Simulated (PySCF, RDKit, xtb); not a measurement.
# Solving ZnSiH4O, step by step, part 3 of 3

Task: start from the formula ZnSiH4O, draw up candidate structures, narrow them down in stages, and characterise the one that lies lowest at 298.15 K.

xtb, the unnamed code and PySCF; isolated molecules. The steps go on from the part before.

**15. The triplet at the same geometry (PBE0/def2-TZVPD)**

Input file geometry.xyz:

```xyz
7
H4OSiZn
O      0.134423     0.190268     0.507856
Si    -1.151663     1.176865     0.343387
Zn     1.537337    -0.878198     0.685471
H     -0.838739     2.334034    -0.553580
H     -1.583085     1.733106     1.664726
H     -2.321581     0.451801    -0.245640
H      2.736804    -1.792498     0.837698
```

Input file job.py:

```python
from pyscf import gto, dft

molecule = gto.Mole()
molecule.atom = 'geometry.xyz'
molecule.basis = 'def2-tzvpd'
molecule.max_memory = 3720
molecule.spin = 2
molecule.verbose = 3
molecule.build()

mf = dft.UKS(molecule, xc='pbe0')
mf = mf.density_fit(auxbasis='def2-universal-jkfit')
mf.grids.level = 3
mf.max_cycle = 100
mf.conv_tol = 1e-09
mf.kernel()
if not mf.converged:
    mf = mf.newton().run(mf.mo_coeff, mf.mo_occ)
for _ in range(3):
    mo, _, stable, _ = mf.stability(return_status=True)
    if stable:
        break
    mf.kernel(mf.make_rdm1(mo, mf.mo_occ))

energy = mf.e_tot
print('E = %.10f Eh' % energy)
```

Command:

```console
OMP_NUM_THREADS=2 python job.py
```

Output:

```text
WARN: HOMO -0.0655153530771457 >= LUMO -0.335215772526251

WARN: HOMO -0.119040083823535 >= LUMO -0.138369260807273

WARN: HOMO -0.135685236947062 >= LUMO -0.308991001540578

WARN: HOMO -0.114423250937428 >= LUMO -0.258446419709044

WARN: HOMO -0.0967253735928679 >= LUMO -0.254232152374207

WARN: HOMO -0.105349485659652 >= LUMO -0.265674278050726

WARN: HOMO -0.0987122647754362 >= LUMO -0.265573972978971

WARN: HOMO -0.10036111196051 >= LUMO -0.261454552084729

WARN: HOMO -0.10102788366153 >= LUMO -0.257862312414453

WARN: HOMO -0.10098996792015 >= LUMO -0.256787575091863

WARN: HOMO -0.100920574639964 >= LUMO -0.25672587767405

WARN: HOMO -0.100690504836585 >= LUMO -0.256770302603876

WARN: HOMO -0.100641315405618 >= LUMO -0.256789577282589

WARN: HOMO -0.100622618081466 >= LUMO -0.256772648746946

WARN: HOMO -0.100606259254924 >= LUMO -0.256768493569027

WARN: HOMO -0.100607515930555 >= LUMO -0.256756423139727

WARN: HOMO -0.100605535619437 >= LUMO -0.256762364063498

WARN: HOMO -0.100604054540732 >= LUMO -0.256759549821368

WARN: HOMO -0.100606310983032 >= LUMO -0.256759862319022

WARN: HOMO -0.10060577441206 >= LUMO -0.256759548788601

WARN: HOMO -0.10060546305575 >= LUMO -0.256759010746343

WARN: HOMO -0.100605965453873 >= LUMO -0.256758891243727

WARN: HOMO -0.100605819906519 >= LUMO -0.256758914795086

WARN: HOMO -0.100605250258027 >= LUMO -0.256759469195664

WARN: HOMO -0.10060589926011 >= LUMO -0.256758687120254

WARN: HOMO -0.100605037470288 >= LUMO -0.256756623203835

WARN: HOMO -0.100607831342735 >= LUMO -0.256726984757158

WARN: HOMO -0.100607094636672 >= LUMO -0.256729825716597

WARN: HOMO -0.100613033337922 >= LUMO -0.256540455133155

WARN: HOMO -0.100639636830145 >= LUMO -0.254942714638155

WARN: HOMO -0.100612339271471 >= LUMO -0.256588343259928

WARN: HOMO -0.100614796842464 >= LUMO -0.256497816203591

WARN: HOMO -0.10061283196508 >= LUMO -0.256602873515085

WARN: HOMO -0.100616465780817 >= LUMO -0.256416505867833

WARN: HOMO -0.100613622585996 >= LUMO -0.25653655604863

WARN: HOMO -0.100614263200519 >= LUMO -0.256523932850016

WARN: HOMO -0.100612352295805 >= LUMO -0.256629298371855

WARN: HOMO -0.1006143578945 >= LUMO -0.256608747078971

WARN: HOMO -0.100605147903153 >= LUMO -0.256360299906653

WARN: HOMO -0.100602035698572 >= LUMO -0.256619696836751

WARN: HOMO -0.100601051833301 >= LUMO -0.256464584559865

WARN: HOMO -0.100599038909913 >= LUMO -0.256544138513213

WARN: HOMO -0.100595352948353 >= LUMO -0.255779404136184

WARN: HOMO -0.100628947503907 >= LUMO -0.256857104255303

WARN: HOMO -0.100625505712735 >= LUMO -0.256848354289147

WARN: HOMO -0.100647124170635 >= LUMO -0.255489018110673

WARN: HOMO -0.100614426284679 >= LUMO -0.258219651253249

WARN: HOMO -0.100632122275591 >= LUMO -0.25689877653484

WARN: HOMO -0.100652123710461 >= LUMO -0.254992716537302

WARN: HOMO -0.10063599389705 >= LUMO -0.256508819275425

WARN: HOMO -0.100623841527778 >= LUMO -0.257558702975295

WARN: HOMO -0.100629836988666 >= LUMO -0.256731797576407

WARN: HOMO -0.100626056816473 >= LUMO -0.256969096431945

WARN: HOMO -0.100627176329141 >= LUMO -0.256832121285321

WARN: HOMO -0.100626484171649 >= LUMO -0.256865063407538

WARN: HOMO -0.100626312752752 >= LUMO -0.25685211146773

WARN: HOMO -0.100626520411481 >= LUMO -0.256833271823169

WARN: HOMO -0.100626273638063 >= LUMO -0.256830557747691

converged SCF energy = -2145.9264188999  <S^2> = 2.0094612  2S+1 = 3.0063008
<class 'pyscf.df.df_jk.DFUKS'> wavefunction has an internal instability

WARN: HOMO -0.10042993844835 >= LUMO -0.25382135816772

WARN: HOMO -0.100617900619504 >= LUMO -0.257029746223367

WARN: HOMO -0.100548552705071 >= LUMO -0.256819230224387

WARN: HOMO -0.100459373878138 >= LUMO -0.256456385835364

WARN: HOMO -0.100656152299997 >= LUMO -0.257047938903362

WARN: HOMO -0.100576052728329 >= LUMO -0.256794484308955

WARN: HOMO -0.10059283091725 >= LUMO -0.256811094334417

WARN: HOMO -0.100600609553133 >= LUMO -0.256822063250191

WARN: HOMO -0.100608776630352 >= LUMO -0.256799676222037

WARN: HOMO -0.100615741882585 >= LUMO -0.256806712960653

WARN: HOMO -0.100616477643932 >= LUMO -0.256798085356955

WARN: HOMO -0.100617832034978 >= LUMO -0.256802292028887

WARN: HOMO -0.100617779206807 >= LUMO -0.256801917297622

WARN: HOMO -0.100617034449115 >= LUMO -0.256800065436394

WARN: HOMO -0.100618099990548 >= LUMO -0.256802175578137

WARN: HOMO -0.100618871642979 >= LUMO -0.256801564034184

WARN: HOMO -0.100617199053616 >= LUMO -0.256801319054894

WARN: HOMO -0.100617257632067 >= LUMO -0.256803087311916

WARN: HOMO -0.100617878620341 >= LUMO -0.256802836984988

WARN: HOMO -0.100616325322136 >= LUMO -0.256792827914332

WARN: HOMO -0.100617207053808 >= LUMO -0.256806223171751

WARN: HOMO -0.100618702892305 >= LUMO -0.25678649141998

WARN: HOMO -0.100633408536552 >= LUMO -0.256065252561463

WARN: HOMO -0.100635260799677 >= LUMO -0.255943699858612

WARN: HOMO -0.100624505458853 >= LUMO -0.256542365025666

WARN: HOMO -0.100624951023377 >= LUMO -0.256398005910995

WARN: HOMO -0.100623868257657 >= LUMO -0.256366749933711

WARN: HOMO -0.100623808603885 >= LUMO -0.256389291380358

WARN: HOMO -0.100621135639535 >= LUMO -0.256531239294752

WARN: HOMO -0.100619722904426 >= LUMO -0.256623197514593

WARN: HOMO -0.100618723832433 >= LUMO -0.256668503622592

WARN: HOMO -0.100621829090088 >= LUMO -0.256592406108922

WARN: HOMO -0.100624071318904 >= LUMO -0.256557146126013

WARN: HOMO -0.100622788684809 >= LUMO -0.256624643112168

WARN: HOMO -0.10062373248855 >= LUMO -0.256649991277918

WARN: HOMO -0.100623477714066 >= LUMO -0.256638380380771

WARN: HOMO -0.10062170709098 >= LUMO -0.256896619362294

WARN: HOMO -0.100627306858563 >= LUMO -0.256493768095979

WARN: HOMO -0.100626796029957 >= LUMO -0.256564170196135

WARN: HOMO -0.100621989214957 >= LUMO -0.256880931467457

WARN: HOMO -0.100624666229621 >= LUMO -0.256800501803994

WARN: HOMO -0.100625631900037 >= LUMO -0.256760344940886

WARN: HOMO -0.100627245531719 >= LUMO -0.256655947156425

WARN: HOMO -0.1006263092209 >= LUMO -0.256720773016042

WARN: HOMO -0.100625750030311 >= LUMO -0.256772946422089

WARN: HOMO -0.100625898578734 >= LUMO -0.25672663823935

WARN: HOMO -0.100625686904337 >= LUMO -0.256733568924275

WARN: HOMO -0.100625548167621 >= LUMO -0.256733176959926

WARN: HOMO -0.100625105757182 >= LUMO -0.256802807634571

WARN: HOMO -0.10062506741599 >= LUMO -0.256816384941956

WARN: HOMO -0.100623733189259 >= LUMO -0.256851002213651

WARN: HOMO -0.100623634323952 >= LUMO -0.256840684121698

WARN: HOMO -0.10062383081916 >= LUMO -0.256826654009153

WARN: HOMO -0.100623735931407 >= LUMO -0.256828293273905

WARN: HOMO -0.100623857810696 >= LUMO -0.256829604003151

converged SCF energy = -2145.92641731762  <S^2> = 2.0094593  2S+1 = 3.0062996
<class 'pyscf.df.df_jk.DFUKS'> wavefunction has an internal instability

WARN: HOMO -0.100413028876517 >= LUMO -0.253882227291484

WARN: HOMO -0.100631726458275 >= LUMO -0.256988265672696

WARN: HOMO -0.100596445469201 >= LUMO -0.256892458778367

WARN: HOMO -0.100432486443196 >= LUMO -0.256367194221689

WARN: HOMO -0.100649005167917 >= LUMO -0.256997379706085

WARN: HOMO -0.100586040244899 >= LUMO -0.256800892469116

WARN: HOMO -0.100599454603369 >= LUMO -0.256823955249367

WARN: HOMO -0.100608015145596 >= LUMO -0.256817814710722

WARN: HOMO -0.100611678168185 >= LUMO -0.256803691330347

WARN: HOMO -0.100617674184903 >= LUMO -0.256811922435283

WARN: HOMO -0.100618281702417 >= LUMO -0.256802568727799

WARN: HOMO -0.100619485599552 >= LUMO -0.25680719620955

WARN: HOMO -0.100619399780719 >= LUMO -0.256806653775818

WARN: HOMO -0.100618873399689 >= LUMO -0.256805631140693

WARN: HOMO -0.100619985140845 >= LUMO -0.256806900957322

WARN: HOMO -0.100620051576854 >= LUMO -0.256806696560915

WARN: HOMO -0.100618032088114 >= LUMO -0.256805889339681

WARN: HOMO -0.10061761085646 >= LUMO -0.256806435490695

WARN: HOMO -0.100617939366373 >= LUMO -0.256806738067922

WARN: HOMO -0.100618089343392 >= LUMO -0.256798996203941

WARN: HOMO -0.100618346840783 >= LUMO -0.256806388609036

WARN: HOMO -0.100618471063981 >= LUMO -0.256806626390272

WARN: HOMO -0.100620108828181 >= LUMO -0.256798978911647

WARN: HOMO -0.100621209920021 >= LUMO -0.256794017868771

WARN: HOMO -0.10062111470085 >= LUMO -0.256810664642728

WARN: HOMO -0.100620430742119 >= LUMO -0.25679464713879

WARN: HOMO -0.100625884623362 >= LUMO -0.256612364415005

WARN: HOMO -0.100624635288376 >= LUMO -0.256680952800721

WARN: HOMO -0.100626218995814 >= LUMO -0.256581013094944

WARN: HOMO -0.100622398146491 >= LUMO -0.256700948134977

WARN: HOMO -0.100624245508342 >= LUMO -0.256689937034537

WARN: HOMO -0.100623399958508 >= LUMO -0.256683277453732

WARN: HOMO -0.10062334797982 >= LUMO -0.256694810034972

WARN: HOMO -0.100622419039645 >= LUMO -0.256695947804246

WARN: HOMO -0.100621458718244 >= LUMO -0.256798547321608

WARN: HOMO -0.100621192068097 >= LUMO -0.256807086616973

WARN: HOMO -0.100620803913706 >= LUMO -0.2568078672574

WARN: HOMO -0.100620728371062 >= LUMO -0.256824208162918

WARN: HOMO -0.100620855292114 >= LUMO -0.256826574584032

WARN: HOMO -0.100625305778991 >= LUMO -0.256662014175454

WARN: HOMO -0.100626000122482 >= LUMO -0.256613946969495

WARN: HOMO -0.100625056277153 >= LUMO -0.256629996953066

WARN: HOMO -0.100631871672256 >= LUMO -0.256122141539699

WARN: HOMO -0.100630068917361 >= LUMO -0.256338329430314

WARN: HOMO -0.100632267371694 >= LUMO -0.256253707564845

WARN: HOMO -0.100634122117206 >= LUMO -0.256102040650632

WARN: HOMO -0.100629059094373 >= LUMO -0.256549583684205

WARN: HOMO -0.100625691895765 >= LUMO -0.256841767346586

WARN: HOMO -0.10062685841261 >= LUMO -0.256802930545803

WARN: HOMO -0.100626563523768 >= LUMO -0.256841797149541

WARN: HOMO -0.100626532810956 >= LUMO -0.256831189208413

WARN: HOMO -0.100626468032033 >= LUMO -0.25681223085158

WARN: HOMO -0.100626113231307 >= LUMO -0.256835091005513

WARN: HOMO -0.10062600704407 >= LUMO -0.256824858617037

WARN: HOMO -0.100626108409017 >= LUMO -0.25682197865553

WARN: HOMO -0.100626168411914 >= LUMO -0.256822035187902

WARN: HOMO -0.100626106221689 >= LUMO -0.256833055481373

WARN: HOMO -0.100626021956892 >= LUMO -0.256832235848719

converged SCF energy = -2145.92641663019  <S^2> = 2.00946  2S+1 = 3.0063
<class 'pyscf.df.df_jk.DFUKS'> wavefunction has an internal instability

WARN: HOMO -0.10038354987099 >= LUMO -0.254108937499659

WARN: HOMO -0.100619945114104 >= LUMO -0.256673826719698

WARN: HOMO -0.100610305270429 >= LUMO -0.257111697402479

WARN: HOMO -0.10042244168757 >= LUMO -0.256211693506636

WARN: HOMO -0.100625403941812 >= LUMO -0.256964356871855

WARN: HOMO -0.100559521621676 >= LUMO -0.256750389744461

WARN: HOMO -0.100595927873783 >= LUMO -0.256821004164443

WARN: HOMO -0.100602654182026 >= LUMO -0.256818648113544

WARN: HOMO -0.100612548775437 >= LUMO -0.256803250247991

WARN: HOMO -0.100619304894089 >= LUMO -0.256808821032806

WARN: HOMO -0.100620066760747 >= LUMO -0.256799783956986

WARN: HOMO -0.100621258350813 >= LUMO -0.256804780233757

WARN: HOMO -0.100621003192181 >= LUMO -0.256803997397633

WARN: HOMO -0.100620704126655 >= LUMO -0.256803672375895

WARN: HOMO -0.100622132940529 >= LUMO -0.256804395902535

WARN: HOMO -0.100621132548319 >= LUMO -0.256803376672728

WARN: HOMO -0.100620923229911 >= LUMO -0.256803905275433

WARN: HOMO -0.100621066042308 >= LUMO -0.256805349675979

WARN: HOMO -0.100621919521295 >= LUMO -0.256804676826995

WARN: HOMO -0.100636356924831 >= LUMO -0.255817923448745

WARN: HOMO -0.100637120703759 >= LUMO -0.255732104541423

WARN: HOMO -0.100624277177999 >= LUMO -0.256702274450539

WARN: HOMO -0.100630392591803 >= LUMO -0.256319012350865

WARN: HOMO -0.100630640054916 >= LUMO -0.256418266191176

WARN: HOMO -0.100629370807354 >= LUMO -0.256610220970657

WARN: HOMO -0.100629320860513 >= LUMO -0.256634215687136

WARN: HOMO -0.100629642849526 >= LUMO -0.256648369202253

WARN: HOMO -0.100628048896667 >= LUMO -0.256757872273582

WARN: HOMO -0.100628937583494 >= LUMO -0.25665560566275

WARN: HOMO -0.100627897669845 >= LUMO -0.256711086772128

WARN: HOMO -0.100624061900433 >= LUMO -0.257058692937576

WARN: HOMO -0.10062615648836 >= LUMO -0.256855298196562

WARN: HOMO -0.100626118185517 >= LUMO -0.256848157159574

WARN: HOMO -0.10062638411577 >= LUMO -0.256828875683517

WARN: HOMO -0.100626289829044 >= LUMO -0.256839859860506

WARN: HOMO -0.10062550485307 >= LUMO -0.256830297155403

converged SCF energy = -2145.92641890505  <S^2> = 2.0094609  2S+1 = 3.0063007
E = -2145.9264189050 Eh
```

Wall time 18 min (2 threads of Arm Neoverse V1, shared host); peak memory 0.74 GiB.

**16. Stability of the closed-shell solution (PBE0/def2-SVP)**

Input file run.py:

```python
from pyscf import gto, dft

mol = gto.Mole()
mol.atom = [
    ('O', (0.134423, 0.190268, 0.507856)),
    ('Si', (-1.151663, 1.176865, 0.343387)),
    ('Zn', (1.537337, -0.878198, 0.685471)),
    ('H', (-0.838739, 2.334034, -0.553580)),
    ('H', (-1.583085, 1.733106, 1.664726)),
    ('H', (-2.321581, 0.451801, -0.245640)),
    ('H', (2.736804, -1.792498, 0.837698)),
]
mol.verbose = 3
mol.charge = 0
mol.basis = 'def2-svp'
mol.spin = 0
mol.max_memory = 3720
mol.build()

mf = dft.RKS(mol, xc='pbe0')
mf = mf.density_fit(auxbasis='def2-universal-jkfit')
mf.grids.level = 3
mf.max_cycle = 100
mf.kernel()
if not mf.converged:
    mf = mf.newton().run(mf.mo_coeff, mf.mo_occ)

e_final = mf.e_tot
print('E = %.10f Eh' % e_final)
mo_i, mo_e, stable_i, stable_e = mf.stability(internal=True, external=True, return_status=True)
print('stable: internal', stable_i, 'external', stable_e)
```

Command:

```console
OMP_NUM_THREADS=2 python run.py
```

Output:

```text
converged SCF energy = -2145.68671357824
E = -2145.6867135782 Eh
<class 'pyscf.df.df_jk.DFRKS'> wavefunction is stable in the internal stability analysis
<class 'pyscf.df.df_jk.DFRKS'> wavefunction is stable in the real -> complex stability analysis
<class 'pyscf.df.df_jk.DFRKS'> wavefunction is stable in the RHF/RKS -> UHF/UKS stability analysis
stable: internal True external True
```

Run time: 35 s. Hardware: 2 threads of Arm Neoverse V1, shared host; peak memory 0.47 GiB.

**17. Results**

The summary covers parts 1 to 3.

| quantity | value |
| --- | --- |
| lowest structure found | [SiH3][O][ZnH], singlet |
| next finalist | O[SiH2][ZnH], singlet, 17.4 kcal/mol higher in G |
| share at equilibrium, among the finalists | 100.0 % |
| funnel | 16 starts, 9 minima at GFN2-xTB from these starts (12 with those found later), 8 screening runs, 3 relaxed, 3 ranked |
| lowest excitation (TD-B3LYP/def2-SVPD) | 6.02 eV (f = 0.009) |
| lowest triplet excitation, same level, Tamm-Dancoff | 5.75 eV |

**Reading.** The lowest structure found is `[SiH3][O][ZnH]`. The margin of 17.4 kcal/mol over the next finalist is beyond the usual error of the last level; it says nothing of structures that weren't ranked. HF/STO-3G, r2SCAN-D4/def2-SVP, PBE0-D3(BJ)/pcseg-1, HF/def2-SVP and MP2/def2-SVP already put its bonding pattern lowest among the structures in one piece; GFN2-xTB favours the singlet [O][SiH2].[ZnH2] ‡. Lowest found is not proven lowest: the search is finite, and each finalist counts with one conformer. Patterns outside the rules of the enumeration were met only by chance.

‡ marks the bonded skeleton alone, with all bonds drawn single: no Lewis structure was assigned that passes a check against the bond lengths.
